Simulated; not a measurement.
# MnIn3: from a guess to a relaxed structure, part 3 of 3

Where does this trial cell of MnIn3 go when cell and atoms are let free?

DFT PBE, scalar-relativistic, plane waves, PAW. The steps go on from the part before.

## 5. Final relaxation

The end of the coarse run is made exact in the group found at a tolerance of 0.06 Å and reduced to its primitive cell.

Input file input.yaml:

```yaml
crystal:
  lattice:
    - [4.8970160374, 0.0, 0.0]
    - [-2.4485080187, 4.2409402912, 0.0]
    - [0.0, 0.0, 5.1653100735]
  atoms:
    - { symbol: Mn, position: [0.0, 0.0, 0.5], spin: 2.61 }
    - { symbol: In, position: [0.0, 0.0, 0.0] }
    - { symbol: In, position: [0.3333333333, 0.6666666667, 0.5] }
    - { symbol: In, position: [0.6666666667, 0.3333333333, 0.5] }
basis:
  ecutwfc: 420
kpoints:
  mp_grid: { grid: [12, 12, 10] }
hamiltonian:
  xc: pbe
scf:
  occupations: { method: gaussian, width: 0.1 }
output:
  forces: true
  stress: true
  eigenvalues: true
  populations: true
  write_density: true
  write_potential: true
  elf: true
  volumetric_format: npy
magnetization:
  spin_polarized: true
relax:
  adjacent_minimum: "off"
  f_tol: 0.01
  max_steps: 80
  cell: { stress_tol: 0.05 }
```

Started as:

```console
> dft run input.yaml --threads 1 --pin off --max-ram 2560MiB --backend cpu --events-out ev --progress --plain --runs-dir out
```

The program printed:

```text
Warning: RAYON_NUM_THREADS=1 ignored (pool sized by the plan → 1); use --threads N
Engine: dft, x86_64-unknown-linux-gnu
Pseudopotentials: kind: paw
Pseudopotential: Mn, paw, valence charge 15, recommended cutoff 420 eV (normal), Mn.paw
Pseudopotential: In, paw, valence charge 13, recommended cutoff 420 eV (normal), In.paw
Functional definition: PBE
  parameter kappa = 0.804
  parameter beta = 0.06672455060314922
  exchange = pbe_x(kappa = kappa, mu = beta*pi^2/3)
  correlation = pbe_c(beta = beta)
Crystal: 4 atoms, lattice volume = 107.273 Å³
Basis set: ecut = 420 eV, 2123 PW (Γ), exchange–correlation on 72×72×72 points (8 copies of the dense FFT grid, shifted against one another)
Bands: 34, of which v1, the nominal top of the filled ones, is band 27 counted from 1 (26 counted from 0)
Symmetry: 24 space group operations
Space group: P6/mmm (ITA 191), of the structure as read, at distance tolerance 4.8e-5 Å
Magnetic group: BNS 191.233 (UNI 1463), of the structure as read, at distance tolerance 4.8e-5 Å
k-points: 114 of 1440
Non-local potential: Mn, projectors of the file, l = 0: 3, l = 1: 2, l = 2: 3, l = 3: 1
Non-local potential: In, projectors of the file, l = 0: 2, l = 1: 2, l = 2: 2, l = 3: 2
PAW form: soft (Blöchl's): semilocal exchange-correlation on the pseudo side does not see the compensation charge
PAW one-centre angular grid: Mn, 590 points (default); XC on 64 Gauss nodes
PAW one-centre angular grid: In, 590 points (default); XC on 64 Gauss nodes
Initial density: superposition of atomic densities (chi_scale 0.1, normalization cell)
Starting moments: Σ|m| = 2.61 μB on 1 of 4 sites
Initial wavefunctions: pseudopotential atomic-orbital guess
Functional: x = pbe(κ = 0.804, μ = 0.2195149727645171), c = pbe(β = 0.06672455060314922)
SCF iter   1: F=—  HF=-20690.237674 eV  |F-HF|=—  |Δ(HF+E_count)|=         —  Δρ=1.97e-2 (↑1.90e-2 ↓1.97e-2)  dr2=3.51e0  dr2_m=6.63e-2  M=2.036 μB ∫|m|=2.994 μB  β_m=0.30  ethr=3.10e-3  ⟨swp⟩=7.0  Hψ=31565  notcnv=0
Mixer restart at iter 1: flushing history
preconditioner: auto → Kerker (q_TF=auto, 2.433 Å⁻¹)  [metal: Δε(μ)=0.003 eV  Ē_g=12.713 eV  σ=0.100 eV  W_gap=0.02  n_scr=22 (ndim 8)  ℏωp=24.3 eV  f_vac=0.021  D(μ)=4.64/eV (n_scr^D=28)]
spin=Collinear: Kerker preconditioning applied to the charge; magnetization (m = ρ↑ − ρ↓) channel mixes plain (no charge-response kernel on spin).
SCF iter   2: F=—  HF=-20690.769788 eV  |F-HF|=—  |Δ(HF+E_count)|=   5.32e-1  Δρ=1.60e-2 (↑1.44e-2 ↓1.60e-2)  dr2=2.49e0  dr2_m=3.63e-2  M=2.004 μB ∫|m|=2.982 μB  β_m=0.65  ethr=3.10e-3  ⟨swp⟩=2.0  Hψ=10696  notcnv=0  defer=306
SCF iter   3: F=—  HF=-20690.940746 eV  |F-HF|=—  |Δ(HF+E_count)|=   1.71e-1  Δρ=5.08e-3 (↑3.62e-3 ↓5.08e-3)  dr2=3.25e-1  dr2_m=2.69e-3  M=1.963 μB ∫|m|=2.915 μB  β_m=0.73  ethr=3.10e-3  ⟨swp⟩=3.4  Hψ=12929  notcnv=1  defer=321
SCF iter   4: F=—  HF=-20690.762464 eV  |F-HF|=—  |Δ(HF+E_count)|=   1.78e-1  Δρ=1.11e-2 (↑1.11e-2 ↓9.66e-3)  dr2=4.44e-1  dr2_m=1.21e-3  M=2.017 μB ∫|m|=2.904 μB  β_m=0.64  ethr=6.02e-4  ⟨swp⟩=2.8  Hψ=12269  notcnv=0  defer=355
SCF iter   5: F=—  HF=-20690.885656 eV  |F-HF|=—  |Δ(HF+E_count)|=   1.23e-1  Δρ=5.75e-3 (↑3.71e-3 ↓5.75e-3)  dr2=1.12e-1  dr2_m=1.40e-3  M=2.059 μB ∫|m|=2.933 μB  β_m=0.82  ethr=6.02e-4  ⟨swp⟩=2.0  Hψ=9989  notcnv=0  defer=354
SCF iter   6: F=—  HF=-20690.939347 eV  |F-HF|=—  |Δ(HF+E_count)|=         —  Δρ=6.69e-3 (↑4.71e-3 ↓6.69e-3)  dr2=1.06e-2  dr2_m=3.13e-2  M=2.231 μB ∫|m|=3.113 μB  β_m=0.82  ethr=2.07e-4  ⟨swp⟩=2.0  Hψ=11319  notcnv=0  defer=349
Mixer restart at iter 6: flushing history
SCF iter   7: F=—  HF=-20690.943564 eV  |F-HF|=—  |Δ(HF+E_count)|=   4.22e-3  Δρ=4.71e-3 (↑4.71e-3 ↓2.78e-3)  dr2=3.83e-3  dr2_m=1.32e-2  M=2.285 μB ∫|m|=3.179 μB  β_m=0.91  ethr=1.96e-5  ⟨swp⟩=2.0  Hψ=15066  notcnv=0  defer=357
SCF iter   8: F=—  HF=-20690.945262 eV  |F-HF|=—  |Δ(HF+E_count)|=   1.70e-3  Δρ=3.52e-3 (↑3.52e-3 ↓1.98e-3)  dr2=2.74e-2  dr2_m=6.14e-4  M=2.277 μB ∫|m|=3.184 μB  β_m=0.72  ethr=7.10e-6  ⟨swp⟩=2.1  Hψ=15146  notcnv=0  defer=358
SCF iter   9: F=—  HF=-20690.941156 eV  |F-HF|=—  |Δ(HF+E_count)|=   4.11e-3  Δρ=2.96e-4 (↑2.96e-4 ↓1.65e-4)  dr2=1.90e-4  dr2_m=3.09e-5  M=2.304 μB ∫|m|=3.215 μB  β_m=0.86  ethr=7.10e-6  ⟨swp⟩=2.0  Hψ=15708  notcnv=0  defer=349
SCF iter  10: F=—  HF=-20690.941218 eV  |F-HF|=—  |Δ(HF+E_count)|=   6.22e-5  Δρ=2.24e-4 (↑7.98e-5 ↓2.24e-4)  dr2=8.15e-5  dr2_m=1.70e-5  M=2.297 μB ∫|m|=3.210 μB  β_m=0.93  ethr=3.52e-7  ⟨swp⟩=2.0  Hψ=9768  notcnv=0  defer=340
SCF iter  11: F=—  HF=-20690.941248 eV  |F-HF|=—  |Δ(HF+E_count)|=   3.01e-5  Δρ=5.63e-5 (↑5.63e-5 ↓4.53e-5)  dr2=3.17e-5  dr2_m=1.19e-7  M=2.294 μB ∫|m|=3.207 μB  β_m=0.97  ethr=1.51e-7  ⟨swp⟩=1.8  Hψ=8827  notcnv=0  defer=340
SCF iter  12: F=—  HF=-20690.941259 eV  |F-HF|=—  |Δ(HF+E_count)|=   1.16e-5  Δρ=6.60e-5 (↑3.82e-5 ↓6.60e-5)  dr2=1.29e-5  dr2_m=2.52e-7  M=2.294 μB ∫|m|=3.208 μB  β_m=0.98  ethr=5.88e-8  ⟨swp⟩=2.0  Hψ=9614  notcnv=0  defer=340
SCF iter  13: F=—  HF=-20690.941260 eV  |F-HF|=—  |Δ(HF+E_count)|=   2.79e-7  Δρ=1.22e-5 (↑1.22e-5 ↓8.74e-6)  dr2=2.21e-7  dr2_m=8.94e-8  M=2.294 μB ∫|m|=3.208 μB  β_m=0.94  ethr=2.39e-8  ⟨swp⟩=2.0  Hψ=8990  notcnv=0  defer=340
SCF iter  14: F=—  HF=-20690.941260 eV  |F-HF|=—  |Δ(HF+E_count)|=   2.61e-8  Δρ=2.48e-6 (↑2.38e-6 ↓2.48e-6)  dr2=4.07e-8  dr2_m=1.94e-10  M=2.294 μB ∫|m|=3.208 μB  β_m=0.97  ethr=4.09e-10  ⟨swp⟩=2.0  Hψ=12441  notcnv=0  defer=340
SCF iter  15: F=-20690.941260 eV  HF=-20690.941260 eV  |F-HF|=5.06e-8  |Δ(HF+E_count)|=   2.87e-9  Δρ=3.89e-6 (↑2.35e-6 ↓3.89e-6)  dr2=5.44e-8  dr2_m=6.83e-10  M=2.294 μB ∫|m|=3.208 μB  ethr=7.54e-11  ⟨swp⟩=11.7  Hψ=48400  notcnv=0
SCF 1 converged in 15 iterations: F = -20690.941260 eV  dr2 = 5.44e-8
relax step   1: F+E_penalty+E_count = -20690.94125954 eV  Δ(F+E_penalty+E_count) = +0.000e0 eV  max|allowed force component| = 1.850e-17 eV/Å  Δτ_max = 0.0000 Å  P = +0.221 GPa  Ω = 107.273 Å³  (15 SCF iters, dr2 threshold 1.00e-7 eV, accepted)
[... 17 lines left out ...]
relax step   2: F+E_penalty+E_count = -20690.94188691 eV  Δ(F+E_penalty+E_count) = -6.274e-4 eV  max|allowed force component| = 2.544e-17 eV/Å  Δτ_max = 0.0000 Å  P = +0.018 GPa  Ω = 107.922 Å³  energy of the carried Pulay correction = -1.739e-4 eV  (9 SCF iters, dr2 threshold 4.00e-7 eV, accepted)
[... 15 lines left out ...]
relax step   3: F+E_penalty+E_count = -20690.94205779 eV  Δ(F+E_penalty+E_count) = -1.709e-4 eV  max|allowed force component| = 1.070e-17 eV/Å  Δτ_max = 0.0000 Å  P = +0.018 GPa  Ω = 107.922 Å³  stress off target by 2.18e-2 GPa  SCF on the basis re-selected at this cell (its energy is not comparable with the rows above)  (10 SCF iters)
basis re-selected at this cell: Δ(F+E_penalty+E_count) = -1.709e-4 eV, ΔP = -0.001 GPa vs the last step (what re-selecting the basis moved, of the pressure what is left beyond the Pulay correction that the steps carried, after the strain that the cell walked since its last selection, with what the two solves' SCF thresholds leave and, on support functions, any second-order correction that the steps lacked; it is no measure of the basis error at this ecutwfc). This SCF's stress stands 2.18e-2 GPa from its target on what of the cell is left free (relax.cell.stress_tol is 5.00e-2 GPa) and its largest allowed force component is 1.07e-17 eV/Å (relax.f_tol is 1.00e-2 eV/Å): within both
SCF converged after 10 iterations
Magnetization: 2.3231 μB (28.1616 up, 25.8384 down)
Absolute magnetization: 3.2462 μB (∫|ρ↑−ρ↓|, with the PAW one-centre terms)
Spin contamination: 0.3237 ħ² per cell (⟨S²⟩ above its minimum at these occupations)
Per-site moments (μB) at R_I (Å): [(2.5643595081685326, 1.070055940194974), (-0.05271863434997252, 1.070055940194974), (-0.044936438721225366, 1.1672042439827977), (-0.04493643872122622, 1.1672042439827977)]
Free energy (F): -20690.942058 eV
Harris-Foulkes:  -20690.942058 eV  (|F-HF|=1.09e-11)
Internal energy: -20690.919919 eV  (E = F + TS)
E sigma→0 (E₀):  -20690.930988 eV
Entropy (-TS):   -0.022139 eV (-5.535 meV/atom)
Fermi energy:    8.958896 eV
--- Per-component energies (eV) ---
  E_band       = -452.493571
  E_kinetic    = 1032.149766
  E_local      = -6807.080614  (includes V_loc(G=0)·N_el)
  E_nonlocal   = 1344.748864
  E_hartree    = 2814.350029
  E_xc         = -759.156804
  E_vxc        = -442.548536  (∫ρ·V_xc dr)
  E_paw        = -13764.137847  (= ΣΔE_a)
  E_vpaw       = -1208.462952  (= ΣTr[D̂ρ^β])
  E_aug_tail   = 0.000070  (compensation charges beyond the density's cutoff)
  E_ewald      = -4551.793384
  E_smearing   = -0.022139  (= −TS)
  E_closure    = -0.000000  (closes the sum)
  Σ components = -20690.942058   (vs F -20690.942058, Δ=0.00e0)
--- Forces (eV/Å), atoms counted from 1 ---
  atom   1  Mn     0.00000000     0.00000000     0.00000000
  atom   2  In    -0.00000000    -0.00000000     0.00000000
  atom   3  In    -0.00000000     0.00000000     0.00000000
  atom   4  In     0.00000000     0.00000000     0.00000000
  max |Σ_I F_I| component: 2.31e-18 eV/Å
--- Stress (GPa, compression-positive) ---
        0.021783       0.000000       0.000000
        0.000000       0.021783       0.000000
        0.000000       0.000000       0.009923
  P = ⅓ Tr σ = 0.0178 GPa (0.178 kbar)
--- Band table (eV; the first three rows and the last of 228) ---
  k-point 0 ↑: bands = ["-71.3520", "-40.2490", "-40.2490", "-39.8747", "-6.1934", "-6.0216", "-6.0216", "-5.9871", "-5.9871", "-5.8031", "-5.8031", "-5.7223", "-5.7223", "-5.6776", "-5.4636", "-5.4358", "-5.4358", "-5.3495", "-5.3495", "-0.0294", "4.6004", "5.9882", "5.9882", "6.8443", "7.1401", "7.1401", "9.0058", "9.1098", "9.5067", "9.5067", "10.6838", "10.6838", "11.9019", "13.5918"]
[... 3 lines left out ...]
--- Relaxed structure (2 steps of the walk, 2 accepted, 1 SCFs on fresh bases) ---
  F+E_penalty+E_count = -20690.94205779 eV   max|allowed force component| = 1.070e-17 eV/Å   (the final SCF, on the basis selected at the relaxed cell)
  cell:  # Å, volume = 107.9221 Å³
    - [4.900986796092669, 0.0, 0.0]
    - [-2.4504933980463344, 4.244379069028357, 0.0]
    - [0.0, 0.0, 5.188150013066542]
  atoms:
    - { symbol: Mn, position: [-2.3143050616832887e-36, 5.203550572361301e-36, 0.49999999999999994] }
    - { symbol: In, position: [1.174134263668624e-35, 7.095750780492684e-36, 0.0] }
    - { symbol: In, position: [0.3333333333333333, 0.6666666666666667, 0.49999999999999994] }
    - { symbol: In, position: [0.6666666666666667, 0.3333333333333333, 0.49999999999999994] }
--- Löwdin populations: 4 sites ---
  site symbol       q [e]    m [muB]
     0     Mn     14.4298     2.7716
     1     In     13.1351    -0.2390
     2     In     13.1404    -0.1066
     3     In     13.1404    -0.1066
  spilling = 0.002860 (of n_electrons = 54.000000)
```

It took 7.5 min on 1 thread of Intel Xeon at 2.50GHz (Skylake/Cascade Lake), shared host; peak memory 0.86 GiB.

The steps of the relaxation:

| step | E - E(step 1) (eV/cell) | largest force component (eV/Å) | pressure (GPa) | volume (Å³) |
| --- | --- | --- | --- | --- |
| 1 | 0.0000 | 0.0000 | 0.22 | 107.27 |
| 2 | -0.0006 | 0.0000 | 0.02 | 107.92 |
| 3 | -0.0008 | 0.0000 | 0.02 | 107.92 |

Step 1 is the start. Step 3 repeats the geometry before it on a plane-wave basis chosen anew for that cell, so its energy need not be comparable with the rows above.

|  | before | after | change |
| --- | --- | --- | --- |
| a (Å) | 4.897 | 4.901 | +0.1 % |
| b (Å) | 4.897 | 4.901 | +0.1 % |
| c (Å) | 5.165 | 5.188 | +0.4 % |
| volume (Å³/atom) | 26.82 | 26.98 | +0.6 % |
| shortest distance (Å) | 2.583 | 2.594 | +0.4 % |
| space group (0.01 Å) | P6/mmm | P6/mmm | same |

Forces and stress were held to the start's 24 operations: a distortion of lower symmetry was not tested.

Site by site:

```
atom  moment in the atom's sphere (μB)  Löwdin electrons
 Mn1                              2.56             14.43
 In2                             -0.05             13.14
 In3                             -0.04             13.14
 In4                             -0.04             13.14
```

The Löwdin counts miss 0.15 of the 54 electrons, which the atomic orbitals do not span, so they are no charges.

Density in a lattice plane of the grid's cell (edges 4.90 and 4.90 Å, at 0.500 of the third edge), which holds Mn and In.

Values in e/Å³, 12 rows by 12 columns:
```
11.31  2.07  0.32  0.23  0.30  0.43  0.42  0.30  0.23  0.32  2.04 11.05
 1.03  0.32  0.25  0.45  1.26  2.00  1.18  0.42  0.25  0.31  0.98  2.04
 0.24  0.23  0.45  2.18  6.59  6.45  2.08  0.43  0.23  0.24  0.31  0.32
 0.21  0.30  1.26  6.59 12.14  6.69  1.32  0.31  0.22  0.23  0.25  0.23
 0.25  0.43  2.00  6.45  6.69  2.25  0.47  0.26  0.31  0.43  0.42  0.30
 0.28  0.42  1.18  2.08  1.32  0.47  0.29  0.47  1.32  2.08  1.18  0.42
 0.25  0.30  0.42  0.43  0.31  0.26  0.47  2.25  6.69  6.45  2.00  0.43
 0.21  0.23  0.25  0.23  0.22  0.31  1.32  6.69 12.14  6.59  1.26  0.30
 0.24  0.32  0.31  0.24  0.23  0.43  2.08  6.45  6.59  2.18  0.45  0.23
 1.03  2.04  0.98  0.31  0.25  0.42  1.18  2.00  1.26  0.45  0.25  0.32
11.31 11.05  2.04  0.32  0.23  0.30  0.42  0.43  0.30  0.23  0.32  2.07
28.53 11.31  1.03  0.24  0.21  0.25  0.28  0.25  0.21  0.24  1.03 11.31
```
Columns run along the first of these edges and rows up along the second, over one cell in 12 and 12 even steps from the bottom left corner. Atoms in the plane (fractional): Mn at (1.00, 0.00), In at (0.33, 0.67), In at (0.67, 0.33).

ELF in the same plane.

Ten even steps from ' ' (0.00) to '@' (0.91):
```
@@%%**--..::--====------------====--::::--**%%@@
##++--::::--------::::::::::------::..::==**####
--::..::------::::::::::::::::----::..::--==++==
....::----::::::........::::::----::....::::::::
::------::::::..      ..::::::------::::......::
====--::::::          ..::::----====------------
====--::::..          ..::::--======--------====
==--::::::          ..::::--====----::::::----==
==--::::::..    ..::::::--------::::::::::::::--
==--::::::::::::::::::------::::::::::::::::::--
==--::::::::::::::--------::::::..    ..::::::--
====----::::::----====--::::..          ::::::--
======--------======--::::..          ..::::--==
==------------====----::::..          ::::::--==
::::......::::------::::::..      ..::::::------
..::::::::....::----::::::........::::::----::..
--==++==--::..::----::::::::::::::::------::..::
######**==::..::------::::::::::--------::::--++
@@@@%%**--::::--====------------====--::..--**%%
@@@@%%++::..::--==================--::..::++%%@@
```
Columns run along the first of these edges and rows up along the second, over one cell in 24 and 20 even steps from the bottom left corner. Atoms in the plane (fractional): Mn at (1.00, 0.00), In at (0.33, 0.67), In at (0.67, 0.33).

Both are smooth fields of the valence electrons: close to the nuclei they are not physical.

Spin density (up less down) in a lattice plane of the grid's cell (edges 4.90 and 4.90 Å, at 0.500 of the third edge), which holds Mn and In.

Ten even steps from ' ' (-0.01 e/Å³) to '@' (5.29 e/Å³):
```
##==..                                    ..==##
::..                                      ..::--
                                            ....
                                                
                                                
                                                
                                                
                                                
                                                
                                                
                                                
                                                
                                                
                                                
                                                
                                                
  ....                                          
::--::..                                      ..
####==..                                    ..==
@@##--..                                  ..--##
```
Columns run along the first of these edges and rows up along the second, over one cell in 24 and 20 even steps from the bottom left corner. Atoms in the plane (fractional): Mn at (1.00, 0.00), In at (0.33, 0.67), In at (0.67, 0.33).

## 6. Outcome

The summary covers parts 1 to 3. Changes of volume or cell count from the first structure of part 1.

```
                              quantity                                                                       value
symmetry at the end (tolerance 0.05 Å)                                                space group P6/mmm (No. 191)
                     conventional cell  a = 4.901 Å, b = 4.901 Å, c = 5.188 Å, α = 90.00°, β = 90.00°, γ = 120.00°
                                volume                                                               26.98 Å³/atom
              energy over the elements                                                               +0.37 eV/atom
                       gap on the mesh                                                                none (metal)
                          total moment                                                                2.32 μB/cell
```

In words: The space group P6/mmm (No. 191) is kept, and the volume per atom grows by 1.7 % from the first guess. With a positive formation energy it can't be a ground state. No finished test with a distortion of lower symmetry is shown, so the end may be a saddle point. Other magnetic orders were not searched.
